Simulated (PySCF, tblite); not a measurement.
# C₆H₁₂BBrO: Lewis adducts

What do calculations give for the Lewis adducts of C₆H₁₂BBrO (`COB(Br)[C@H]1C[C@H](C)C1`)?

Computed with tblite 0.8.0 and PySCF 2.14.0 and routines of our own; the level stands in each step. Atoms count from 0.

## 1. The starting structure

21 atoms, charge 0, multiplicity 1; geometry from: start built from the parent or by distance geometry.

## 2. Optimising the geometry with GFN2-xTB

What the job is given:

```
{"job": {"kind": "relax", "xc": "GFN2-xTB", "basis": "xTB"}, "charge": 0, "multiplicity": 1}
C      3.060400    -0.510200    -0.844200
O      2.105200    -1.085600     0.017100
B      1.590600    -0.063300     0.939100
Br     2.586300     0.439400     2.573100
C      0.034900     0.406300     0.829200
C     -0.397900     0.942600    -0.558900
C     -1.383600    -0.200500    -0.697000
C     -2.833700     0.257900    -0.732500
C     -0.947300    -0.750400     0.678400
H      3.419800    -1.294000    -1.513900
H      3.913300    -0.095000    -0.295000
H      2.574300     0.273600    -1.478000
H     -0.263200     1.106900     1.653500
H     -0.857200     1.944700    -0.484900
H      0.389300     0.920600    -1.333600
H     -1.127600    -0.897800    -1.494800
H     -3.080400     0.945500     0.104100
H     -3.516100    -0.647500    -0.676900
H     -3.040200     0.776800    -1.689700
H     -1.747100    -0.697300     1.460600
H     -0.497800    -1.738600     0.605600
```

Command:

```
OMP_NUM_THREADS=1 python redox_run.py task.json out
```

One launch serves the whole session: the jobs run in the order shown.

Output:

```text
step      E/eV     max force
  0    -772.15854    3.115
  1    -772.45572    2.035
  2    -772.61042    1.158
  3    -772.65611    0.607
  4    -772.69639    0.330
  5    -772.70911    0.326
  6    -772.74490    0.414
  7    -772.76698    0.373
  8    -772.79271    0.399
  9    -772.81719    0.389
 10    -772.85588    0.445
 11    -772.91261    0.548
 12    -772.97409    0.616
 13    -773.02587    0.497
 14    -773.05980    0.370
 15    -773.08004    0.319
 16    -773.09431    0.235
 17    -773.10728    0.268
 18    -773.11468    0.295
 19    -773.12904    0.280
 20    -773.14362    0.233
 21    -773.15751    0.245
 22    -773.16715    0.282
 23    -773.17705    0.302
 24    -773.18997    0.273
 25    -773.20403    0.243
 26    -773.21657    0.211
 27    -773.22810    0.224
 28    -773.23968    0.212
 29    -773.24983    0.231
 30    -773.25905    0.270
 31    -773.26646    0.197
 32    -773.27310    0.141
 33    -773.27644    0.124
 34    -773.28111    0.138
 35    -773.28406    0.138
 36    -773.28730    0.121
 37    -773.29002    0.090
 38    -773.29229    0.085
 39    -773.29429    0.096
 40    -773.29678    0.113
 41    -773.29988    0.126
 42    -773.30290    0.123
 43    -773.30513    0.099
 44    -773.30677    0.106
 45    -773.30825    0.102
 46    -773.30965    0.093
 47    -773.31090    0.081
 48    -773.31212    0.089
 49    -773.31342    0.078
 50    -773.31463    0.079
 51    -773.31544    0.074
 52    -773.31595    0.050
 53    -773.31644    0.060
 54    -773.31707    0.062
 55    -773.31782    0.073
 56    -773.31850    0.067
 57    -773.31921    0.064
 58    -773.32010    0.073
 59    -773.32133    0.100
 60    -773.32275    0.096
 61    -773.32404    0.069
 62    -773.32503    0.055
 63    -773.32575    0.048
 64    -773.32625    0.057
 65    -773.32662    0.052
 66    -773.32689    0.042
 67    -773.32707    0.028
 68    -773.32721    0.030
 69    -773.32735    0.029
 70    -773.32749    0.026
 71    -773.32761    0.022
 72    -773.32768    0.020
 73    -773.32774    0.017
 74    -773.32780    0.017
 75    -773.32786    0.015
 76    -773.32789    0.013
 77    -773.32792    0.014
 78    -773.32796    0.013
 79    -773.32801    0.014
 80    -773.32806    0.014
 81    -773.32810    0.011
 82    -773.32813    0.011
 83    -773.32816    0.012
 84    -773.32820    0.018
 85    -773.32825    0.020
 86    -773.32831    0.017
 87    -773.32836    0.019
 88    -773.32842    0.019
 89    -773.32852    0.021
 90    -773.32865    0.025
 91    -773.32882    0.031
 92    -773.32907    0.038
 93    -773.32946    0.046
 94    -773.33006    0.066
 95    -773.33084    0.094
 96    -773.33188    0.094
 97    -773.33320    0.091
 98    -773.33092    0.178
 99    -773.33514    0.100
100    -773.33595    0.068
101    -773.33786    0.094
102    -773.33849    0.071
103    -773.33951    0.123
104    -773.34064    0.063
105    -773.34214    0.060
106    -773.34276    0.065
107    -773.34326    0.047
108    -773.34370    0.047
109    -773.34452    0.067
110    -773.34493    0.062
111    -773.34562    0.046
112    -773.34594    0.077
113    -773.34637    0.069
114    -773.34688    0.046
115    -773.34735    0.051
116    -773.34772    0.034
117    -773.34785    0.054
118    -773.34810    0.042
119    -773.34826    0.033
120    -773.34848    0.032
121    -773.34860    0.026
122    -773.34870    0.022
123    -773.34880    0.021
124    -773.34885    0.018
125    -773.34888    0.013
126    -773.34890    0.009
```

Step by step: (not every step is listed)

```
step  energy from step 0 (eV)  largest force (eV/Å)
   0                   0.0000                3.1146
   1                  -0.2972                2.0354
   2                  -0.4519                1.1582
   3                  -0.4976                0.6072
   4                  -0.5378                0.3304
   5                  -0.5506                0.3265
   6                  -0.5864                0.4140
   7                  -0.6084                0.3734
   8                  -0.6342                0.3989
  19                  -0.9705                0.2799
  30                  -1.1005                0.2704
  41                  -1.1413                0.1255
  52                  -1.1574                0.0502
  63                  -1.1672                0.0478
  74                  -1.1693                0.0169
  85                  -1.1697                0.0201
  96                  -1.1733                0.0945
 107                  -1.1847                0.0474
 118                  -1.1896                0.0418
 121                  -1.1901                0.0259
 122                  -1.1902                0.0221
 123                  -1.1903                0.0215
 124                  -1.1903                0.0184
 125                  -1.1903                0.0135
 126                  -1.1904                0.0091
```

Distances of close pairs at the start and the end, largest changes first:

```
  bond  before (Å)  after (Å)  change (Å)
 O1–B2       1.470      1.315      -0.155
B2–Br3       1.978      1.925      -0.054
C7–H17       1.135      1.088      -0.047
 B2–C4       1.629      1.586      -0.043
C8–H19       1.120      1.088      -0.032
C0–H11       1.119      1.091      -0.028
C4–H12       1.122      1.095      -0.027
 C4–C8       1.525      1.552      +0.027
```

The next job starts from the end point, and lists it.

## 3. Vibrational analysis with GFN2-xTB

What the job is given:

```
{"job": {"kind": "ir", "xc": "GFN2-xTB", "basis": "xTB"}, "charge": 0, "multiplicity": 1}
C      3.523894    -0.375234    -0.839806
O      2.230405     0.085088    -0.527734
B      1.536508    -0.058274     0.579493
Br     2.249424    -1.013896     2.090625
C      0.073679     0.539901     0.709530
C     -0.606893     1.012835    -0.593797
C     -1.544430    -0.206973    -0.543475
C     -3.028436     0.070016    -0.695434
C     -1.048022    -0.519262     0.878968
H      3.440366    -1.162713    -1.591639
H      4.040248    -0.768152     0.040130
H      4.088552     0.460583    -1.255900
H      0.050564     1.292259     1.504821
H     -1.138361     1.955687    -0.480522
H      0.046910     1.075436    -1.461265
H     -1.240507    -0.978114    -1.254886
H     -3.347202     0.839673     0.004617
H     -3.604670    -0.832439    -0.501224
H     -3.249168     0.410079    -1.705276
H     -1.771309    -0.249930     1.646406
H     -0.719391    -1.542684     1.057615
```

Output:

```text
mode    cm-1     km/mol
  1      21.1      1.73
  2      34.3      0.12
  3      65.2      0.28
  4      96.6      0.46
  5     141.5      0.05
  6     178.5      5.20
  7     208.3      0.07
  8     228.5      2.78
  9     247.3      2.73
 10     352.9      5.67
 11     402.2     11.34
 12     426.8      6.15
 13     483.8     25.00
 14     566.4     35.02
 15     693.8      4.49
 16     843.1     63.20
 17     863.4     68.11
 18     915.9     27.73
 19     939.7     15.32
 20     964.4      2.53
 21     992.7     17.06
 22    1010.4      0.45
 23    1033.0     18.27
 24    1070.9     12.32
 25    1089.8      5.57
 26    1129.3      1.70
 27    1142.0      4.04
 28    1142.5     12.22
 29    1156.9     13.36
 30    1198.5      3.04
 31    1206.7      1.84
 32    1244.9      1.28
 33    1251.6      0.52
 34    1264.3      1.97
 35    1274.3     15.13
 36    1337.0     11.67
 37    1349.4    278.72
 38    1410.4      2.68
 39    1424.7    123.17
 40    1458.3      3.28
 41    1468.1      6.86
 42    1477.1      0.88
 43    1488.6      0.67
 44    1499.4      2.55
 45    1501.9      1.64
 46    2923.4     44.18
 47    2955.3     22.95
 48    2962.4     22.80
 49    2981.2     11.54
 50    2989.7     47.90
 51    2994.1     18.93
 52    3005.2     35.90
 53    3009.8     28.01
 54    3015.0     29.20
 55    3027.3     51.00
 56    3028.2     59.33
 57    3033.2     30.05
ZPE 455.904  H(298)-E 487.511  G(298)-E 357.354 kJ/mol  S 436.55 J/(mol K)
```

The strongest bands and the atoms that carry them (share of the mass-weighted mode):

```
cm⁻¹  km/mol                                 atoms
 843    63.2  B2 21 %, H19 17 %, H20 14 %, C8 13 %
 863    68.1  B2 32 %, C5 16 %, H13 13 %, H14 12 %
1349   278.7                      B2 40 %, O1 27 %
1425   123.2  H9 24 %, H10 24 %, H11 22 %, O1 13 %
2923    44.2                              H12 92 %
2990    47.9                              H20 80 %
3027    51.0                    H17 50 %, H18 38 %
3028    59.3          H16 54 %, H18 22 %, H17 13 %
```

## 4. Optimising the geometry at PBE0-D3(BJ)/ma-def2-SVP

The job, as its differences from that of step 3:

```diff
@@ -1,2 +1,2 @@
-{"job": {"kind": "ir", "xc": "GFN2-xTB", "basis": "xTB"}, "charge": 0, "multiplicity": 1}
+{"job": {"xc": "PBE0", "basis": "ma-def2-SVP", "d3": "d3bj", "grid": 1, "kind": "geom"}, "charge": 0, "multiplicity": 1}
 C      3.523894    -0.375234    -0.839806
```

Output:

```text
step   0  E = -2908.93346272  max force = 0.024347
step   1  E = -2908.93614301  max force = 0.003307
step   2  E = -2908.93639051  max force = 0.001048
step   3  E = -2908.93675814  max force = 0.002467
step   4  E = -2908.93682586  max force = 0.001759
step   5  E = -2908.93682164  max force = 0.000990
step   6  E = -2908.93683349  max force = 0.000913
step   7  E = -2908.93687684  max force = 0.000731
step   8  E = -2908.93687283  max force = 0.000495
step   9  E = -2908.93686030  max force = 0.000626
step  10  E = -2908.93687694  max force = 0.000606
step  11  E = -2908.93688835  max force = 0.000389
optimisation converged
```

Run time: 14 min. Hardware: 1 thread of Intel Xeon Platinum 8175M at 2.50GHz, shared host; peak memory 1.5 GiB.

The steps of the relaxation:

```
step  energy from step 0 (eV)  largest force component (eV/Å)
   0                   0.0000                          1.2520
   1                  -0.0729                          0.1701
   2                  -0.0797                          0.0539
   3                  -0.0897                          0.1269
   4                  -0.0915                          0.0905
   5                  -0.0914                          0.0509
   6                  -0.0917                          0.0469
   7                  -0.0929                          0.0376
   8                  -0.0928                          0.0255
   9                  -0.0925                          0.0322
  10                  -0.0929                          0.0312
  11                  -0.0932                          0.0200
```

Distances of close pairs at the start and the end, largest changes first:

```
  bond  before (Å)  after (Å)  change (Å)
B2–Br3       1.925      1.958      +0.034
 O1–B2       1.315      1.337      +0.023
 B2–C4       1.586      1.564      -0.022
C7–H16       1.088      1.102      +0.014
C5–H13       1.088      1.102      +0.014
C7–H17       1.088      1.102      +0.014
C7–H18       1.088      1.102      +0.014
C8–H19       1.088      1.102      +0.013
```

The final coordinates are the input of the step that follows.

```
                         at the end point                value
  point group (found at 0.08 Å tolerance)                   C1
rotational constants (GHz, main isotopes)  1.914, 0.591, 0.493
                        dipole moment (D)                 1.65
```

## 5. Single point (C₆H₁₂BBrO): wB97X-D3(BJ)/ma-def2-SVP

Geometry: PBE0-D3(BJ)/ma-def2-SVP.

What the job is given:

```
{"job": {"kind": "sp", "xc": "wB97X", "basis": "ma-def2-SVP", "d3": "d3bj", "grid": 2}, "charge": 0, "multiplicity": 1}
C      3.428032     0.113337    -0.450757
O      2.070494     0.425147    -0.246871
B      1.330599     0.270915     0.856134
Br     2.130075    -0.458651     2.488381
C     -0.192958     0.621686     0.880057
C     -0.797955     1.076382    -0.467851
C     -1.275262    -0.369218    -0.715593
C     -2.629749    -0.604373    -1.345515
C     -1.090769    -0.649722     0.789767
H      3.500779    -0.769997    -1.102573
H      3.945916    -0.093407     0.497499
H      3.906022     0.964679    -0.955073
H     -0.399721     1.262183     1.753351
H     -1.651382     1.757037    -0.317314
H     -0.116241     1.520300    -1.208586
H     -0.499992    -0.911386    -1.284072
H     -3.419274    -0.069786    -0.792411
H     -2.890865    -1.674854    -1.350041
H     -2.653980    -0.250284    -2.388580
H     -2.032236    -0.511659     1.345227
H     -0.656773    -1.617297     1.088318
```

Output:

```text
coarse grid: 78440 points
cycle   1  E = -2909.6287020206  dE =  3.962e-01  |g| = 5.721e-01  |ddm| = 6.062e+00
cycle   2  E = -2909.6491133010  dE = -2.041e-02  |g| = 5.675e-01  |ddm| = 1.553e+00
cycle   3  E = -2909.7063372531  dE = -5.722e-02  |g| = 6.956e-02  |ddm| = 6.910e-01
cycle   4  E = -2909.7074794527  dE = -1.142e-03  |g| = 2.639e-02  |ddm| = 2.088e-01
cycle   5  E = -2909.7076824783  dE = -2.030e-04  |g| = 5.674e-03  |ddm| = 6.947e-02
cycle   6  E = -2909.7076918002  dE = -9.322e-06  |g| = 1.363e-03  |ddm| = 2.309e-02
final grid: 167208 points
cycle   7  E = -2909.7076632373  dE = -8.956e-07  |g| = 8.313e-04  |ddm| = 9.926e-03
cycle   8  E = -2909.7076633811  dE = -1.438e-07  |g| = 6.249e-04  |ddm| = 4.135e-03
cycle   9  E = -2909.7076634469  dE = -6.577e-08  |g| = 1.018e-04  |ddm| = 9.816e-04
cycle  10  E = -2909.7076634554  dE = -8.526e-09  |g| = 7.923e-05  |ddm| = 9.707e-04
converged SCF energy = -2909.7076634554
```

It took 57 s on 1 thread of Intel Xeon Platinum 8175M at 2.50GHz, shared host; peak memory 1.5 GiB.

## 6. Relaxing the molecule with GFN2-xTB

This step treats C₆H₁₃BBrO−, `CO[BH-](Br)[C@H]1C[C@H](C)C1`.

What the job is given:

```
{"job": {"kind": "relax", "xc": "GFN2-xTB", "basis": "xTB"}, "charge": -1, "multiplicity": 1}
C      3.444300     0.107200    -0.456000
O      2.059800     0.433800    -0.269900
B      1.348000     0.263300     0.859300
Br     2.127600    -0.444000     2.467800
C     -0.196200     0.617800     0.891400
C     -0.809000     1.074700    -0.476600
C     -1.274800    -0.363400    -0.726600
C     -2.618300    -0.595400    -1.340500
C     -1.081800    -0.656600     0.788500
H      3.491400    -0.772700    -1.097300
H      3.939000    -0.097400     0.490600
H      3.897600     0.958000    -0.955200
H     -0.410900     1.264500     1.769900
H     -1.644000     1.755100    -0.326200
H     -0.123700     1.537200    -1.208100
H     -0.506400    -0.909500    -1.263100
H     -3.418100    -0.063600    -0.789400
H     -2.894400    -1.686300    -1.353500
H     -2.656100    -0.244400    -2.380200
H     -2.022900    -0.508800     1.354100
H     -0.664300    -1.604800     1.093400
H      1.609300     1.226100     1.563300
```

Output:

```text
step      E/eV     max force
  0    -790.15840    6.333
  1    -791.51310    3.746
  2    -792.45654    2.225
  3    -792.81188    1.542
  4    -792.98974    1.208
  5    -793.08602    0.902
  6    -793.15022    0.788
  7    -793.19865    0.611
  8    -793.25039    0.768
  9    -793.28418    0.668
 10    -793.30420    0.358
 11    -793.31718    0.289
 12    -793.32589    0.255
 13    -793.33596    0.285
 14    -793.34792    0.362
 15    -793.36138    0.372
 16    -793.37712    0.385
 17    -793.39376    0.421
 18    -793.40587    0.310
 19    -793.41452    0.269
 20    -793.42119    0.218
 21    -793.42496    0.135
 22    -793.42769    0.128
 23    -793.43016    0.180
 24    -793.43262    0.177
 25    -793.43500    0.142
 26    -793.43720    0.152
 27    -793.43944    0.133
 28    -793.44193    0.178
 29    -793.44448    0.158
 30    -793.44699    0.132
 31    -793.44948    0.127
 32    -793.45201    0.146
 33    -793.45468    0.167
 34    -793.45725    0.131
 35    -793.45940    0.093
 36    -793.46128    0.114
 37    -793.46309    0.101
 38    -793.46483    0.116
 39    -793.46660    0.116
 40    -793.46851    0.114
 41    -793.47050    0.108
 42    -793.47222    0.083
 43    -793.47336    0.067
 44    -793.47404    0.063
 45    -793.47471    0.053
 46    -793.47540    0.046
 47    -793.47592    0.049
 48    -793.47660    0.055
 49    -793.47748    0.063
 50    -793.47857    0.075
 51    -793.47975    0.070
 52    -793.48094    0.069
 53    -793.48207    0.057
 54    -793.48307    0.055
 55    -793.48386    0.051
 56    -793.48457    0.052
 57    -793.48535    0.059
 58    -793.48618    0.064
 59    -793.48684    0.053
 60    -793.48721    0.034
 61    -793.48743    0.030
 62    -793.48761    0.033
 63    -793.48779    0.035
 64    -793.48796    0.036
 65    -793.48814    0.031
 66    -793.48840    0.050
 67    -793.48881    0.064
 68    -793.48941    0.075
 69    -793.49013    0.079
 70    -793.49082    0.066
 71    -793.49145    0.055
 72    -793.49207    0.059
 73    -793.49266    0.052
 74    -793.49315    0.040
 75    -793.49355    0.045
 76    -793.49392    0.042
 77    -793.49433    0.050
 78    -793.49467    0.050
 79    -793.49491    0.030
 80    -793.49508    0.026
 81    -793.49523    0.026
 82    -793.49539    0.034
 83    -793.49560    0.035
 84    -793.49586    0.033
 85    -793.49612    0.037
 86    -793.49632    0.030
 87    -793.49646    0.027
 88    -793.49655    0.021
 89    -793.49663    0.017
 90    -793.49669    0.019
 91    -793.49674    0.013
 92    -793.49678    0.012
 93    -793.49681    0.012
 94    -793.49683    0.011
 95    -793.49685    0.010
 96    -793.49686    0.008
```

Step by step: (not every step is listed)

```
step  energy from step 0 (eV)  largest force (eV/Å)
   0                   0.0000                6.3327
   1                  -1.3547                3.7458
   2                  -2.2981                2.2249
   3                  -2.6535                1.5420
   4                  -2.8313                1.2077
   5                  -2.9276                0.9020
   6                  -2.9918                0.7881
   7                  -3.0403                0.6113
   8                  -3.0920                0.7675
  16                  -3.2187                0.3851
  24                  -3.2742                0.1773
  32                  -3.2936                0.1458
  40                  -3.3101                0.1138
  48                  -3.3182                0.0548
  56                  -3.3262                0.0517
  64                  -3.3296                0.0356
  72                  -3.3337                0.0586
  80                  -3.3367                0.0260
  88                  -3.3381                0.0207
  91                  -3.3383                0.0135
  92                  -3.3384                0.0120
  93                  -3.3384                0.0124
  94                  -3.3384                0.0106
  95                  -3.3384                0.0102
  96                  -3.3385                0.0081
```

Close pairs (by a distance rule), those that changed most:

```
  bond  before (Å)  after (Å)  change (Å)
B2–Br3       1.922      2.097      +0.175
 O1–B2       1.346      1.449      +0.104
 C0–O1       1.435      1.380      -0.054
 B2–C4       1.585      1.629      +0.044
C7–H17       1.125      1.090      -0.035
 C6–C7       1.495      1.520      +0.025
 C4–C5       1.567      1.543      -0.024
 C6–C8       1.555      1.535      -0.021
```

The final coordinates are the input of the step that follows.

[end of part 1 of 3]
